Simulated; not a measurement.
# BeB: one candidate of a structure search, part 3 of 3

The task: take a trial cell of BeB to zero force and stress.

DFT PBE, scalar-relativistic, plane waves, PAW. Earlier steps stand in the parts before.

## 5. Changing settings: occupations.method cold, occupations.width 0.005

input.yaml reads:

```yaml
crystal:
  lattice:
    - [1.9613885433, 0.0, 0.0]
    - [-0.9806942717, 1.6986123051, 0.0]
    - [0.0, 0.0, 5.069492911]
  atoms:
    - { symbol: Be, position: [0.0, 0.0, 0.5] }
    - { symbol: B, position: [0.0, 0.0, 0.0] }
basis:
  ecutwfc: 420
kpoints:
  mp_grid: { grid: [33, 33, 10] }
hamiltonian:
  xc: pbe
scf:
  occupations: { method: cold, width: 0.005 }
output:
  forces: true
  eigenvalues: true
  stress: true
```

Run with:

```bash
$ dft run input.yaml --threads 1 --pin off --max-ram 2048MiB --backend cpu --events-out ev --progress --plain --runs-dir out
```

Standard output (excerpt; [...] marks lines left out):

```text
Warning: RAYON_NUM_THREADS=1 ignored (pool sized by the plan → 1); use --threads N
[...]
Pseudopotentials: kind: paw
Pseudopotential: Be, paw, valence charge 2, recommended cutoff 420 eV (normal), Be.paw
Pseudopotential: B, paw, valence charge 3, recommended cutoff 420 eV (normal), B.paw
Functional definition: PBE
[...]
Crystal: 2 atoms, lattice volume = 16.890 Å³
[...]
--- Forces (eV/Å), atoms counted from 1 ---
  atom   1  Be     0.00000000    -0.00000000     0.00000000
  atom   2  B      0.00000000    -0.00000000     0.00000000
[...]
--- Stress (GPa, compression-positive) ---
       -0.200640       0.000000       0.000000
        0.000000      -0.200640      -0.000000
        0.000000      -0.000000      -0.033263
  P = ⅓ Tr σ = -0.1448 GPa (-1.448 kbar)
--- Band table (eV; the first three rows and the last of 648) ---
  k-point 0: bands = ["-6.6553", "0.3873", "0.9583", "11.5204", "19.6533", "24.5515", "24.5515"]
[...]
```

Wall time 3.4 s (1 thread of Intel Xeon Platinum 8559C (Emerald Rapids), shared host); peak memory 0.49 GiB.

| run | ending | energy change | pressure (GPa) | gap (eV) | force (eV/Å) | cycles | time |
| --- | --- | --- | --- | --- | --- | --- | --- |
| step 4 | converged | 0 | 0.0 | 0.00 | 0.00 | - | 27 s |
| variant | converged | 0.0 meV/atom (σ→0) | -0.1 | 0.00 | 0.00 | 6 | 3.4 s |

Changing the smearing hardly moves the energy: 0.0 meV/atom.

## 6. Outcome

This closing draws on all 3 parts. Changes of volume or cell count from the first structure of part 1.

| quantity | value |
| --- | --- |
| symmetry at the end (tolerance 0.05 Å) | space group P6/mmm (No. 191) |
| conventional cell | a = 1.961 Å, b = 1.961 Å, c = 5.069 Å, α = 90.00°, β = 90.00°, γ = 120.00° |
| volume | 8.44 Å³/atom |
| energy over the elements | +1.07 eV/atom |
| gap on the mesh | none (metal) |

What this shows: The space group P6/mmm (No. 191) is kept, and the volume per atom grows by 8.9 % from the first guess. The formation energy is positive, so the separate elements lie lower. No finished test with a distortion of lower symmetry is shown, so the end may be a saddle point.
